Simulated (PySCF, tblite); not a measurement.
# C5H5BrF2O: geometry, infrared bands and NMR shifts

Wanted: the infrared bands and NMR shifts of C5H5BrF2O (`F[C@H](Br)[C@@H](F)OC1=CC1`), by calculation.

The runs use tblite 0.8.0 and PySCF 2.14.0, with density-fitted response routines of our own; the level of theory stands in each step. All values are computed, except where a source is named. Atoms are numbered from 0 throughout.

## 1. The starting structure

14 atoms, charge 0, multiplicity 1; geometry from: force field or distance geometry start.

Bonds of the start (Å): F0–C1 1.39, C1–Br2 1.95, C1–C3 1.52, C3–F4 1.39, C3–O5 1.42, O5–C6 1.39, C6–C7 1.35, C7–C8 1.48, C8–C6 1.50, C1–H9 1.11, C3–H10 1.11, C7–H11 1.08, C8–H12 1.11, C8–H13 1.11.

## 2. Optimising the geometry with GFN2-xTB

The job: settings as JSON, then the geometry in Å.

```
{"job": {"kind": "relax", "xc": "GFN2-xTB", "basis": "xTB"}, "charge": 0, "multiplicity": 1}
F     -2.336900     1.945600    -0.023500
C     -2.377900     0.579400    -0.286600
Br    -3.785900    -0.257900     0.762600
C     -1.047900    -0.032500     0.126800
F     -1.020300    -1.405500    -0.087900
O     -0.005800     0.585200    -0.608700
C      1.275400     0.118600    -0.329600
C      2.540000    -0.046400    -0.758600
C      2.248000    -0.545000     0.607200
H     -2.587500     0.421700    -1.364900
H     -0.874900     0.106000     1.219000
H      3.288700     0.057900    -1.533700
H      2.066100    -1.618600     0.812000
H      2.618300     0.090800     1.444000
```

Run with:

```console
$ OMP_NUM_THREADS=1 python probes_run.py task.json out
```

One launch serves the whole session: the jobs run in the order shown.

Output:

```text
step      E/eV     max force
  0    -836.77892    2.348
  1    -836.96280    1.548
  2    -837.02782    1.437
  3    -837.06424    0.503
  4    -837.07798    0.286
  5    -837.08441    0.209
  6    -837.09006    0.194
  7    -837.09397    0.186
  8    -837.09836    0.174
  9    -837.10222    0.160
 10    -837.10593    0.171
 11    -837.10887    0.142
 12    -837.11086    0.083
 13    -837.11212    0.090
 14    -837.11314    0.117
 15    -837.11414    0.106
 16    -837.11516    0.082
 17    -837.11628    0.088
 18    -837.11762    0.103
 19    -837.11920    0.111
 20    -837.12081    0.107
 21    -837.12215    0.107
 22    -837.12322    0.086
 23    -837.12425    0.097
 24    -837.12531    0.082
 25    -837.12638    0.090
 26    -837.12735    0.081
 27    -837.12814    0.056
 28    -837.12873    0.057
 29    -837.12923    0.057
 30    -837.12979    0.079
 31    -837.13051    0.089
 32    -837.13143    0.086
 33    -837.13234    0.077
 34    -837.13303    0.060
 35    -837.13345    0.047
 36    -837.13368    0.042
 37    -837.13383    0.039
 38    -837.13397    0.036
 39    -837.13412    0.031
 40    -837.13429    0.037
 41    -837.13444    0.038
 42    -837.13458    0.037
 43    -837.13469    0.035
 44    -837.13481    0.028
 45    -837.13493    0.030
 46    -837.13504    0.037
 47    -837.13519    0.039
 48    -837.13542    0.057
 49    -837.13577    0.065
 50    -837.13620    0.074
 51    -837.13664    0.055
 52    -837.13712    0.074
 53    -837.13756    0.062
 54    -837.13804    0.063
 55    -837.13844    0.044
 56    -837.13872    0.041
 57    -837.13895    0.045
 58    -837.13917    0.035
 59    -837.13936    0.031
 60    -837.13950    0.027
 61    -837.13961    0.027
 62    -837.13969    0.022
 63    -837.13974    0.022
 64    -837.13979    0.014
 65    -837.13982    0.015
 66    -837.13984    0.010
```

Step by step: (not every step is listed)

```
step  energy from step 0 (eV)  largest force (eV/Å)
   0                   0.0000                2.3482
   1                  -0.1839                1.5485
   2                  -0.2489                1.4367
   3                  -0.2853                0.5027
   4                  -0.2991                0.2863
   5                  -0.3055                0.2093
   6                  -0.3111                0.1941
   7                  -0.3151                0.1858
   8                  -0.3194                0.1744
  13                  -0.3332                0.0900
  18                  -0.3387                0.1027
  23                  -0.3453                0.0969
  28                  -0.3498                0.0569
  33                  -0.3534                0.0766
  38                  -0.3551                0.0358
  43                  -0.3558                0.0346
  48                  -0.3565                0.0573
  53                  -0.3586                0.0619
  58                  -0.3603                0.0353
  61                  -0.3607                0.0269
  62                  -0.3608                0.0220
  63                  -0.3608                0.0217
  64                  -0.3609                0.0141
  65                  -0.3609                0.0152
  66                  -0.3609                0.0099
```

Close pairs (by a distance rule), those that changed most:

```
  bond  before (Å)  after (Å)  change (Å)
 C6–C7       1.346      1.296      -0.050
 O5–C6       1.392      1.346      -0.046
 F0–C1       1.392      1.349      -0.043
 C3–O5       1.417      1.377      -0.040
 C7–C8       1.483      1.519      +0.036
C8–H13       1.114      1.086      -0.029
C7–H11       1.083      1.059      -0.023
C8–H12       1.108      1.085      -0.023
```

The end geometry stands in the next job.

## 3. Infrared spectrum with GFN2-xTB

The job: settings as JSON, then the geometry in Å.

```
{"job": {"kind": "ir", "xc": "GFN2-xTB", "basis": "xTB"}, "charge": 0, "multiplicity": 1}
F     -2.094061     1.913485     0.014022
C     -2.285158     0.602748    -0.239426
Br    -3.739560    -0.038009     0.874073
C     -0.999662    -0.164853     0.075115
F     -1.244925    -1.504429    -0.101589
O     -0.037729     0.252625    -0.817124
C      1.241064     0.021989    -0.466969
C      2.505756     0.054396    -0.747333
C      2.126230    -0.468796     0.627150
H     -2.567800     0.482779    -1.290573
H     -0.696924    -0.038324     1.128052
H      3.302200     0.268461    -1.412345
H      2.188226    -1.532378     0.832905
H      2.301665     0.149831     1.501876
```

Output:

```text
mode    cm-1     km/mol
  1      32.0      0.08
  2      42.6      1.18
  3      68.1      0.16
  4     106.6      3.27
  5     159.1      2.33
  6     228.9      1.08
  7     278.0     15.27
  8     347.9     24.54
  9     356.3      3.55
 10     425.5     14.41
 11     499.3      8.44
 12     583.3     26.29
 13     622.6     26.35
 14     657.3      1.24
 15     765.7     11.88
 16     931.8      0.60
 17     983.9    112.33
 18     998.3      1.54
 19    1036.7     24.95
 20    1044.1    122.09
 21    1053.3      6.28
 22    1067.2     29.98
 23    1084.1     97.40
 24    1105.5    287.71
 25    1161.7     11.55
 26    1220.3     24.82
 27    1236.9     62.65
 28    1277.9      1.11
 29    1294.2     18.74
 30    1490.1      7.12
 31    1913.1    195.41
 32    2883.1     24.29
 33    2951.7      6.28
 34    2997.9     49.25
 35    3016.8     40.47
 36    3263.1      2.31
```

Which atoms move in the most intense modes:

```
cm⁻¹  km/mol                               atoms
 984   112.3                    C3 62 %, F4 28 %
1044   122.1           C1 28 %, C3 26 %, O5 12 %
1084    97.4                    C1 41 %, F0 21 %
1106   287.7  O5 34 %, C3 18 %, C7 13 %, C8 11 %
1237    62.6           C8 33 %, C6 33 %, C7 15 %
1913   195.4                    C6 61 %, C7 30 %
2998    49.2                  H13 69 %, H12 21 %
3017    40.5                  H12 72 %, H13 24 %
```

## 4. NMR shieldings: PBE0/pcSseg-1

The job, as its differences from that of step 3:

```diff
@@ -1,2 +1,2 @@
-{"job": {"kind": "ir", "xc": "GFN2-xTB", "basis": "xTB"}, "charge": 0, "multiplicity": 1}
+{"job": {"kind": "nmr", "xc": "PBE0", "basis": "pcSseg-1"}, "charge": 0, "multiplicity": 1}
 F     -2.094061     1.913485     0.014022
```

With the program's defaults for keys left out, this is: GIAO PBE0/pcSseg-1 NMR shielding, non-relativistic, gas phase.

Output:

```text
coarse grid: 61376 points
cycle   1  E = -3041.2405275679  dE =  3.834e-01  |g| = 1.066e+00  |ddm| = 3.522e+00
cycle   2  E = -3041.0964633373  dE =  1.441e-01  |g| = 1.291e+00  |ddm| = 1.305e+00
cycle   3  E = -3041.3649843193  dE = -2.685e-01  |g| = 2.398e-01  |ddm| = 9.334e-01
cycle   4  E = -3041.3733389538  dE = -8.355e-03  |g| = 8.698e-02  |ddm| = 2.045e-01
cycle   5  E = -3041.3745361855  dE = -1.197e-03  |g| = 3.107e-02  |ddm| = 8.327e-02
cycle   6  E = -3041.3747214488  dE = -1.853e-04  |g| = 6.259e-03  |ddm| = 2.488e-02
cycle   7  E = -3041.3747294860  dE = -8.037e-06  |g| = 1.712e-03  |ddm| = 6.053e-03
final grid: 130392 points
cycle   8  E = -3041.3746724874  dE =  7.255e-07  |g| = 2.514e-03  |ddm| = 3.069e-03
cycle   9  E = -3041.3746704558  dE =  2.032e-06  |g| = 3.934e-03  |ddm| = 4.515e-03
cycle  10  E = -3041.3746738317  dE = -3.376e-06  |g| = 3.864e-04  |ddm| = 2.848e-03
cycle  11  E = -3041.3746738628  dE = -3.112e-08  |g| = 6.659e-05  |ddm| = 3.099e-04
cycle  12  E = -3041.3746738636  dE = -7.562e-10  |g| = 1.080e-05  |ddm| = 5.228e-05
converged SCF energy = -3041.3746738636

GIAO shielding tensors (ppm)
atom      isotropic    diamagn.    paramagn.     s11        s22        s33       span
  0 F      341.729     471.241    -129.512    296.536    310.874    417.777    121.241
  1 C       77.776     239.833    -162.057     31.560     85.643    116.125     84.565
  2 Br    2026.509    3120.378   -1093.869   1284.609   1860.924   2933.994   1649.385
  3 C       72.084     240.378    -168.295     56.701     77.250     82.300     25.599
  4 F      314.827     472.454    -157.627    214.192    342.907    387.382    173.189
  5 O      182.023     397.149    -215.126    105.164    155.239    285.668    180.504
  6 C       41.831     247.964    -206.133    -93.138     91.172    127.459    220.596
  7 C      111.357     258.214    -146.857     15.596    143.049    175.428    159.832
  8 C      170.573     251.735     -81.162    135.848    152.007    223.865     88.018
  9 H       25.029      26.449      -1.419     21.691     23.875     29.521      7.830
 10 H       25.717      29.246      -3.529     22.742     26.586     27.824      5.081
 11 H       26.421      32.373      -5.951     22.983     24.732     31.550      8.566
 12 H       29.759      30.226      -0.467     25.254     26.721     37.301     12.047
 13 H       29.847      30.396      -0.548     25.377     26.498     37.667     12.290
```

It took 66 s on 1 thread of Arm Neoverse N1, shared host; peak memory 1 GiB.

The references, computed at this level on geometries of the same kind, shield at (ppm): 1H TMS 31.72, 13C TMS 186.9, 19F CFCl3 170.9, 17O H2O 336.1, 79Br HBr 2622. Their shielding less the atom's gives the shift. The references are single molecules in the gas phase, so shifts against H2O, NH3, PH3, H3PO4 or CFCl3 are not on the usual liquid scales and can be off by tens of ppm.

```
atoms                                                  environment  σ (ppm)  δ (ppm)  δ scaled to CDCl3
   C6                                 alkene carbon bearing oxygen     41.8    145.1              139.7
   C3                                     sp3 CH bonded to F and O     72.1    114.8              110.2
   C1                                    sp3 CH bonded to Br and F     77.8    109.1               89.8
   C7                β carbon of an enol-ether or enamine type C=C    111.4     75.6               71.8
   C8                                   three-membered-ring carbon    170.6     16.4               14.0
   H9                     hydrogen on an sp3 CH bonded to Br and F    25.03     6.69               6.41
  H10                      hydrogen on an sp3 CH bonded to F and O    25.72     6.00               5.76
  H11  hydrogen on a β carbon of an enol-ether or enamine type C=C    26.42     5.30               5.10
  H12                     hydrogen on a three-membered-ring carbon    29.76     1.96               1.95
  H13                     hydrogen on a three-membered-ring carbon    29.85     1.87               1.87
   F4                                    fluorine on an sp3 carbon    314.8   -143.9                  –
   F0                                    fluorine on an sp3 carbon    341.7   -170.8                  –
  Br2                                          bromine bonded to C     2027      596                  –
   O5                                                 ether oxygen    182.0    154.1                  –
```

The scaled column applies a straight-line fit of computed shieldings to shifts measured in CDCl3, with any fitted terms for Cl, Br or S neighbours, and one for carbons that bear F (root-mean-square error 0.16 ppm for H, 1.9 ppm for C).

The run also stored atomic charges by several schemes (e):

```
atoms  Mulliken    IAO  Hirshfeld  ESP fit
   F0     -0.27  -0.28      -0.09    -0.06
   C1      0.17   0.12       0.07    -0.38
  Br2     -0.11  -0.03      -0.03    -0.01
   C3      0.47   0.34       0.12     0.51
   F4     -0.31  -0.31      -0.11    -0.26
   O5     -0.44  -0.29      -0.09    -0.28
   C6      0.20   0.19       0.07     0.23
   C7     -0.15  -0.21      -0.07    -0.33
   C8     -0.19  -0.29      -0.09    -0.10
```

Mayer bond orders: F0–C1 0.95, C1–Br2 1.03, C1–C3 0.92, C3–F4 0.93, C3–O5 0.96, O5–C6 1.00, C6–C7 1.74, C7–C8 0.89, C8–C6 0.97.

Ring of atoms C6, C7, C8: NICS(0) -32.3, NICS(1) -5.5, NICS(1)zz -11.2 ppm (means of both faces).

In rings of three or four atoms NICS is ruled by the nearby σ bonds, so it says little on aromaticity.

## 5. Results

| quantity | value |
| --- | --- |
| strongest single infrared mode (GFN2-xTB) | 1106 cm⁻¹, 288 km/mol |
| zero-point energy (GFN2-xTB) | 56.0 kcal/mol |
| 13C shifts against TMS (PBE0/pcSseg-1) | 145.1, 114.8, 109.1, 75.6, 16.4 ppm |
| 1H shifts against TMS (PBE0/pcSseg-1) | 6.69, 6.00, 5.30, 1.96, 1.87 ppm |
| 19F shifts against CFCl3 (PBE0/pcSseg-1) | -143.9, -170.8 ppm |
| 79Br shifts against HBr (PBE0/pcSseg-1) | 596 ppm |
| 17O shifts against H2O (PBE0/pcSseg-1) | 154.1 ppm |

**Reading.** Over 66 steps the energy fell by 0.361 eV; of the close pairs, C6–C7 changed most, 1.346 to 1.296 Å. No mode is imaginary among the 36: a minimum at this level. The strongest single mode, at 1106 cm⁻¹, is spread over several atoms, O5, C3, C7, C8 among them. GFN2-xTB is a fitted tight-binding method: band positions and strengths are rough. Its intensities can rank the bands wrongly. C1 stands next to heavy halogen, whose spin-orbit shielding this run leaves out, so the computed shift lies too far downfield, most of all for carbon beside Br or I. The most deshielded carbon is C6 (alkene carbon bearing oxygen), at 145.1 ppm: an sp2 carbon further deshielded by the attached heteroatom. H9 (hydrogen on an sp3 CH bonded to Br and F) lies farthest downfield among hydrogen, at 6.69 ppm; its carbon carries Br and F, an electronegative neighbour. At PBE0/pcSseg-1: Shielding is most anisotropic at Br2 (span 1649 ppm, paramagnetic term -1094 ppm). Spin-orbit coupling is left out, which matters for shieldings and couplings at and beside the heavy atoms.
